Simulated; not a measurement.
# Ba3Sn3Ge: a trial structure relaxed, part 2 of 2

Aim: relax a trial structure of Ba3Sn3Ge and see where it ends.

DFT PBE, scalar-relativistic, plane waves, PAW. The steps go on from the part before.

## Step 4: Relaxation on the finer mesh

The end of the coarse run is made exact in the group found at a tolerance of 0.06 Å and reduced to its primitive cell.

The input, input.yaml:

```yaml
crystal:
  lattice:
    - [6.9187008991, 0.0, 0.0]
    - [0.0, 6.9187008991, 0.0]
    - [0.0, 0.0, 6.9187008991]
  atoms:
    - { symbol: Ba, position: [0.0, 0.5, 0.0] }
    - { symbol: Ba, position: [0.0, 0.0, 0.5] }
    - { symbol: Ba, position: [0.5, 0.0, 0.0] }
    - { symbol: Sn, position: [0.5, 0.5, 0.0] }
    - { symbol: Sn, position: [0.0, 0.5, 0.5] }
    - { symbol: Sn, position: [0.5, 0.0, 0.5] }
    - { symbol: Ge, position: [0.0, 0.0, 0.0] }
basis:
  ecutwfc: 420
kpoints:
  mp_grid: { grid: [6, 6, 6] }
hamiltonian:
  xc: pbe
scf:
  occupations: { method: gaussian, width: 0.1 }
output:
  forces: true
  stress: true
  eigenvalues: true
  write_density: true
  write_potential: true
  elf: true
  volumetric_format: npy
relax:
  adjacent_minimum: "off"
  f_tol: 0.01
  max_steps: 80
  cell: { stress_tol: 0.05 }
```

The run is started by

```sh
$ dft run input.yaml --threads 1 --pin off --max-ram 2048MiB --backend cpu --events-out ev --progress --plain --runs-dir out
```

Standard output, shortened:

```text
Warning: RAYON_NUM_THREADS=1 ignored (pool sized by the plan → 1); use --threads N
[...]
Pseudopotentials: kind: paw
Pseudopotential: Ba, paw, valence charge 10, recommended cutoff 420 eV (normal), Ba.paw
Pseudopotential: Sn, paw, valence charge 14, recommended cutoff 420 eV (normal), Sn.paw
Pseudopotential: Ge, paw, valence charge 14, recommended cutoff 420 eV (normal), Ge.paw
Functional definition: PBE
[...]
Crystal: 7 atoms, lattice volume = 331.187 Å³
Basis set: ecut = 420 eV, 6451 PW (Γ), exchange–correlation on 96×96×96 points (8 copies of the dense FFT grid, shifted against one another)
Bands: 52, of which v1, the nominal top of the filled ones, is band 43 counted from 1 (42 counted from 0)
Symmetry: 48 space group operations
Space group: Pm-3m (ITA 221), of the structure as read, at distance tolerance 6.9e-5 Å
k-points: 20 of 216
[...]
  atom   6  Sn     0.00000000    -0.00000000     0.00000000
  atom   7  Ge    -0.00000000     0.00000000     0.00000000
[...]
--- Stress (GPa, compression-positive) ---
       -0.034869       0.000000       0.000000
       -0.000000      -0.034869       0.000000
       -0.000000       0.000000      -0.034869
  P = ⅓ Tr σ = -0.0349 GPa (-0.349 kbar)
--- Band table (eV; the first three rows and the last of 20) ---
[...]
--- Relaxed structure (1 steps of the walk, 1 accepted, 1 SCFs on fresh bases) ---
  F+E_penalty+E_count = -40214.74719812 eV   max|allowed force component| = 8.202e-29 eV/Å   (the final SCF, on the basis selected at the relaxed cell)
  cell:  # Å, volume = 331.1873 Å³
    - [6.9187008991, 0.0, 0.0]
    - [0.0, 6.9187008991, 0.0]
    - [0.0, 0.0, 6.9187008991]
  atoms:
    - { symbol: Ba, position: [0.0, 0.5, 0.0] }
    - { symbol: Ba, position: [0.0, 0.0, 0.5] }
    - { symbol: Ba, position: [0.5, 0.0, 0.0] }
    - { symbol: Sn, position: [0.5, 0.5, 0.0] }
    - { symbol: Sn, position: [0.0, 0.5, 0.5] }
    - { symbol: Sn, position: [0.5, 0.0, 0.5] }
    - { symbol: Ge, position: [0.0, 0.0, 0.0] }
```

It took 53 s on 1 thread of Arm Neoverse V2, shared host; peak memory 0.68 GiB.

Relaxation path:

```csv
step,E - E(step 1) (eV/cell),largest force component (eV/Å),pressure (GPa),volume (Å³)
1,0.0000,0.0000,-0.03,331.19
2,0.0000,0.0000,-0.03,331.19
```

Step 1 is the start. Step 2 repeats the geometry before it on a plane-wave basis chosen anew for that cell, so its energy need not be comparable with the rows above.

|  | before | after | change |
| --- | --- | --- | --- |
| a (Å) | 6.919 | 6.919 | 0.0 % |
| b (Å) | 6.919 | 6.919 | 0.0 % |
| c (Å) | 6.919 | 6.919 | 0.0 % |
| volume (Å³/atom) | 47.31 | 47.31 | 0.0 % |
| shortest distance (Å) | 3.459 | 3.459 | 0.0 % |
| space group (0.01 Å) | Pm-3m | Pm-3m | same |

The run keeps the 48 symmetry operations of the start, so it could not have lowered the symmetry.

Density in a lattice plane of the grid's cell (edges 6.92 and 6.92 Å, at 0.000 of the third edge), which holds Ba and Sn and Ge.

Values in e/Å³, 12 rows by 12 columns:
```
 2.98  0.72  0.19  0.08  0.27  1.19  1.34  1.19  0.27  0.08  0.19  0.72
 0.26  0.19  0.09  0.05  0.08  0.28  0.48  0.28  0.08  0.05  0.09  0.19
 0.12  0.08  0.05  0.04  0.06  0.10  0.14  0.10  0.06  0.04  0.05  0.08
 0.48  0.27  0.08  0.06  0.11  0.24  0.35  0.24  0.11  0.06  0.08  0.27
 1.28  1.19  0.28  0.10  0.24  1.28  3.85  1.28  0.24  0.10  0.28  1.19
 0.24  1.34  0.48  0.14  0.35  3.85 15.05  3.85  0.35  0.14  0.48  1.34
 1.28  1.19  0.28  0.10  0.24  1.28  3.85  1.28  0.24  0.10  0.28  1.19
 0.48  0.27  0.08  0.06  0.11  0.24  0.35  0.24  0.11  0.06  0.08  0.27
 0.12  0.08  0.05  0.04  0.06  0.10  0.14  0.10  0.06  0.04  0.05  0.08
 0.26  0.19  0.09  0.05  0.08  0.28  0.48  0.28  0.08  0.05  0.09  0.19
 2.98  0.72  0.19  0.08  0.27  1.19  1.34  1.19  0.27  0.08  0.19  0.72
56.41  2.98  0.26  0.12  0.48  1.28  0.24  1.28  0.48  0.12  0.26  2.98
```
Columns run along the first of these edges and rows up along the second, over one cell in 12 and 12 even steps from the bottom left corner. Atoms in the plane (fractional): Ba at (0.00, 0.50), Ba at (0.50, 0.00), Sn at (0.50, 0.50), Ge at (0.00, 0.00).

ELF in the same plane.

Ten even steps from '0' (0.00) to '9' (0.87):
```
013565127984148972156531
345675114899999841157654
566764101478987410146766
666543100123332100134566
111111112222222221111111
332100135665556653100123
997410256654445665201479
999841256443234465214899
149972255420002455227994
017973254310001345237971
149972255420002455227994
999841256443234465214899
997410256654445665201479
332100135665556653100123
111111112222222221111111
666543100123332100134566
566764101478987410146766
345675114899999841157654
013565127984148972156531
302465128960006982156420
```
Columns run along the first of these edges and rows up along the second, over one cell in 24 and 20 even steps from the bottom left corner. Atoms in the plane (fractional): Ba at (0.00, 0.50), Ba at (0.50, 0.00), Sn at (0.50, 0.50), Ge at (0.00, 0.00).

Both are smooth fields of the valence electrons: close to the nuclei they are not physical.

The highest ELF values outside the cores: 0.66 beside Ge, off the lines to its neighbours, 1.4 Å from Ge; 0.62 beside Sn, off the lines to its neighbours, 1.5 Å from Sn.

## Step 5: The same system, input altered

Edit input.yaml of step 4 so:

```diff
@@ -20,11 +20,7 @@
 scf:
-  occupations: { method: gaussian, width: 0.1 }
+  max_iter: 100
 output:
   forces: true
+  eigenvalues: true
   stress: true
-  eigenvalues: true
-  write_density: true
-  write_potential: true
-  elf: true
-  volumetric_format: npy
 relax:
```

The run is started by

```sh
$ dft run input.yaml --threads 1 --pin off --max-ram 2048MiB --backend cpu --events-out ev --progress --plain --runs-dir out
```

Standard output:

```text
Error: YAML parse error: `scf.occupations.method` is required: fixed only where the cell keeps a band gap throughout the run, explicit beside scf.occupations.values (under evaluate: without them), else a smearing such as fermi_dirac (scf.occupations.width is optional; its entry in the input reference gives the default)
```

Wall time 0.02 s (1 thread of Arm Neoverse V2, shared host); peak memory 0.023 GiB.

## Step 6: Reading the log

The program refused the input before any cycle. It says: «`scf.occupations.method` is required: fixed only where the cell keeps a band gap throughout the run, explicit beside scf.occupations.values (under evaluate: without them) ...»

In the input, scf.occupations.method is missing; scf.occupations.width is missing. The input leaves out something that has no default.

What to do: set scf.occupations.method to gaussian and scf.occupations.width to 0.1.

## Step 7: Outcome

The summary covers parts 1 to 2. Changes of volume or cell count from the first structure of part 1.

| quantity | value |
| --- | --- |
| symmetry at the end (tolerance 0.05 Å) | space group Pm-3m (No. 221) |
| conventional cell | a = 6.919 Å, b = 6.919 Å, c = 6.919 Å, α = 90.00°, β = 90.00°, γ = 90.00° |
| volume | 47.31 Å³/atom |
| energy over the elements, grey Sn | +0.22 eV/atom |
| gap on the mesh | none (metal) |

What this shows: The space group Pm-3m (No. 221) is kept, and the volume per atom grows by 49.5 % from the first guess. The formation energy is positive, so the separate elements lie lower. No finished test with a distortion of lower symmetry is shown, so the end may be a saddle point.
